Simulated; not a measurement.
**UPBE0/STO-3G run of F3Si (trifluorosilyl)**

What is the energy change on altering one bond length of F3Si (trifluorosilyl) at UPBE0/STO-3G? 

The results are computed with an electronic-structure code.

## Step 1: The structure to begin with

F3Si has 4 atoms, charge 0, and is taken as a doublet. SMILES: `F[Si](F)F`. Geometry: relaxed at PBE0-D4/def2-TZVP.

Bond lengths: F1–Si2 1.581 Å, Si2–F3 1.581 Å, Si2–F4 1.581 Å. Angles: F1–Si2–F3 107.9°, F1–Si2–F4 107.9°, F3–Si2–F4 107.9°.

## Step 2: A single-point energy at UPBE0/STO-3G

run.yaml reads:

```yaml
crystal:
  periodic: [false, false, false]
  atoms:
    - {symbol: F, position_ang: [0.784850, -0.507040, 1.151700]}
    - {symbol: Si, position_ang: [-0.282750, 0.213060, 0.234280]}
    - {symbol: F, position_ang: [-0.994260, -0.892250, -0.644340]}
    - {symbol: F, position_ang: [0.492160, 1.186230, -0.741640]}
basis:
  gaussian: {orbitals: STO-3G}
magnetization: {spin_polarized: true, initial_magnetization: 1}
accuracy: high
hamiltonian: {xc: {name: PBE0}}
```

On the command line:

```sh
$ dft run run.yaml --threads 1 --pin off --max-ram 3480MiB --events-out events.jsonl --progress --plain --runs-dir runs
```

Standard output:

```text
Warning: RAYON_NUM_THREADS=1 ignored (pool sized by the plan → 1); use --threads N
Functional definition: PBE0
  name "PBE0"
  parameter a = 0.25
  parameter kappa = 0.804
  parameter beta = 0.06672455060314922
  exchange = (1 - a)*pbe_x(kappa = kappa, mu = beta*pi^2/3) + a*exact_x
  correlation = pbe_c(beta = beta)
460 factors; integrals over basis functions are off by at most 3.1e-8 eV
mean field evaluation 1: about -15806.2937 eV, gradient 1.6e1 eV
mean field evaluation 2: about -15806.8221 eV, gradient 1.5e1 eV
mean field evaluation 4: about -15808.4784 eV, gradient 2.2e-1 eV
mean field evaluation 8: about -15808.5004 eV, gradient 5.5e-3 eV
mean field evaluation 16: about -15808.5004 eV, gradient 9.2e-8 eV
mean field -15808.50044262 eV, -580.9516758798 hartree, gradient 9.1e-8 eV, S^2 0.752299; 0 other end points of the search recorded, 0 dependent functions left out
reference -15808.50044357 eV, -580.9516759148 hartree; 21, 20 occupied and 3, 4 virtual orbitals, 460 factors
Total energy: -15808.50044357 eV, -580.9516759148 hartree
```

Wall time 1.8 s (1 thread of Intel Xeon Platinum 8375C at 2.90GHz (Ice Lake), shared host); peak memory 0.16 GiB.

## Step 3: The distorted shape at the same level

input.yaml reads:

```yaml
crystal:
  periodic: [false, false, false]
  atoms:
    - {symbol: F, position_ang: [1.051741, -0.687059, 1.381047]}
    - {symbol: Si, position_ang: [-0.282750, 0.213060, 0.234280]}
    - {symbol: F, position_ang: [-0.994260, -0.892250, -0.644340]}
    - {symbol: F, position_ang: [0.492160, 1.186230, -0.741640]}
basis:
  gaussian: {orbitals: STO-3G}
magnetization: {spin_polarized: true, initial_magnetization: 1}
hamiltonian: {xc: {name: PBE0}}
accuracy: high
```

On the command line:

```sh
$ dft run input.yaml --threads 1 --pin off --max-ram 3480MiB --events-out events.jsonl --progress --plain --runs-dir runs
```

Standard output:

```text
Warning: RAYON_NUM_THREADS=1 ignored (pool sized by the plan → 1); use --threads N
Functional definition: PBE0
  name "PBE0"
  parameter a = 0.25
  parameter kappa = 0.804
  parameter beta = 0.06672455060314922
  exchange = (1 - a)*pbe_x(kappa = kappa, mu = beta*pi^2/3) + a*exact_x
  correlation = pbe_c(beta = beta)
449 factors; integrals over basis functions are off by at most 2.8e-8 eV
mean field evaluation 1: about -15803.8021 eV, gradient 1.9e1 eV
mean field evaluation 2: about -15784.8587 eV, gradient 5.6e1 eV
mean field evaluation 4: about -15807.4359 eV, gradient 3.5e0 eV
mean field evaluation 8: about -15807.5733 eV, gradient 5.2e-2 eV
mean field evaluation 16: about -15807.5734 eV, gradient 1.5e-5 eV
mean field -15807.57341747 eV, -580.9176083337 hartree, gradient 5.7e-8 eV, S^2 0.764020; 0 other end points of the search recorded, 0 dependent functions left out
reference -15807.57341842 eV, -580.9176083688 hartree; 21, 20 occupied and 3, 4 virtual orbitals, 449 factors
Total energy: -15807.57341842 eV, -580.9176083688 hartree
```

It took 2 s on 1 thread of Intel Xeon Platinum 8375C at 2.90GHz (Ice Lake), shared host; peak memory 0.16 GiB.

## Step 4: Outcome

At UPBE0/STO-3G:

| quantity | value |
| --- | --- |
| first shape: total energy | -580.95168 Eh |
| first shape: ⟨S²⟩ | 0.752 |
| distorted shape: total energy | -580.91761 Eh |
| distorted shape: ⟨S²⟩ | 0.764 |
| energy change with the F1–Si2 bond stretched from 1.581 to 1.976 Å | 0.927 eV |

With the F1–Si2 bond stretched from 1.581 to 1.976 Å the energy rises by 0.93 eV (89.4 kJ/mol). The first shape isn't relaxed at this level, so the change isn't measured from a minimum.
